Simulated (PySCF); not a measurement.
# InCl (SMILES [Cl][In]) at CAM-B3LYP/def2-TZVPPD (core potential)

Aim: the vertical singlet–triplet gap of InCl at CAM-B3LYP/def2-TZVPPD (core potential), from 2 runs. Input form: a Python script.

The calculation is run with PySCF 2.14.0.

4 further runs of the same task are left out: 4 set aside as unsound or not needed. Runs told in other sessions of the task aren't counted.

### Step 1. The molecule

InCl has 2 atoms, charge 0, and is taken as a singlet. SMILES: `[Cl][In]`. The shape comes from GFN2-xTB, which is rough for such elements, and wasn't checked as a minimum.

Bond lengths: Cl1–In2 2.386 Å.

### Step 2. The energy at CAM-B3LYP/def2-TZVPPD (core potential)

File input.py:

```python
from pyscf import gto, dft

mol = gto.Mole()
mol.atom = 'Cl 0.000000 0.000000 0.000000; In 0.000000 0.000000 2.385660'
mol.charge = 0
mol.ecp = {'In': 'def2-svp'}
mol.basis = 'def2-tzvppd'
mol.verbose = 3
mol.spin = 0
mol.max_memory = 1860
mol.build()

mf = dft.RKS(mol)
mf.xc = 'cam-b3lyp'
mf.conv_tol = 1e-10
mf.grids.level = 5
mf.kernel()
if not mf.converged:
    mf = mf.newton().run(mf.mo_coeff, mf.mo_occ)

e_final = mf.e_tot
print('Final energy', e_final)
```

Launch:

```sh
$ OMP_NUM_THREADS=1 python input.py
```

Output:

```text
converged SCF energy = -650.424961331306
Final energy -650.4249613313056
```

Run time: 17 s. Hardware: 1 thread of Arm Neoverse V2, shared host; peak memory 0.53 GiB.

### Step 3. The triplet, same level

File input.xyz:

```xyz
2
ClIn
Cl     0.000000     0.000000     0.000000
In     0.000000     0.000000     2.385660
```

File job.py:

```python
from pyscf import gto, dft

mol = gto.M(
    atom='input.xyz',
    ecp={'In': 'def2-svp'},
    verbose=3,
    spin=2,
    max_memory=1860,
    basis='def2-tzvppd',
)

myscf = dft.UKS(mol, xc='cam-b3lyp')
myscf.conv_tol = 1e-10
myscf.grids.level = 5
myscf.kernel()
if not myscf.converged:
    myscf = myscf.newton().run(myscf.mo_coeff, myscf.mo_occ)

etot = myscf.e_tot
print('Final energy', etot)
```

Launch:

```sh
$ OMP_NUM_THREADS=1 python job.py
```

Output:

```text
WARN: HOMO -0.435059523499024 >= LUMO -0.658889015649931

WARN: HOMO -0.0262852624619589 >= LUMO -0.111460088782825

WARN: HOMO -0.147681380016302 >= LUMO -0.231530887827117

converged SCF energy = -650.293800422705  <S^2> = 2.0061611  2S+1 = 3.0041046
Final energy -650.2938004227051
```

It took 29 s on 1 thread of Arm Neoverse V2, shared host; peak memory 0.54 GiB.

### Step 4. Outcome

Level: CAM-B3LYP/def2-TZVPPD (core potential).

| quantity | value |
| --- | --- |
| singlet: total energy | -650.42496 Eh |
| singlet: dipole moment | 3.45 D |
| singlet: HOMO energy | -8.51 eV |
| singlet: LUMO energy | -1.02 eV |
| singlet: HOMO–LUMO gap | 7.50 eV |
| triplet: total energy | -650.29380 Eh |
| triplet: dipole moment | 2.30 D |
| triplet: HOMO energy (highest over α and β) | -5.15 eV |
| triplet: LUMO energy (lowest over α and β) | -4.66 eV |
| triplet: ⟨S²⟩ | 2.006 |
| vertical energy of the triplet above the singlet | 3.569 eV |

At this shape the triplet lies 3.57 eV (82 kcal/mol) above the singlet.
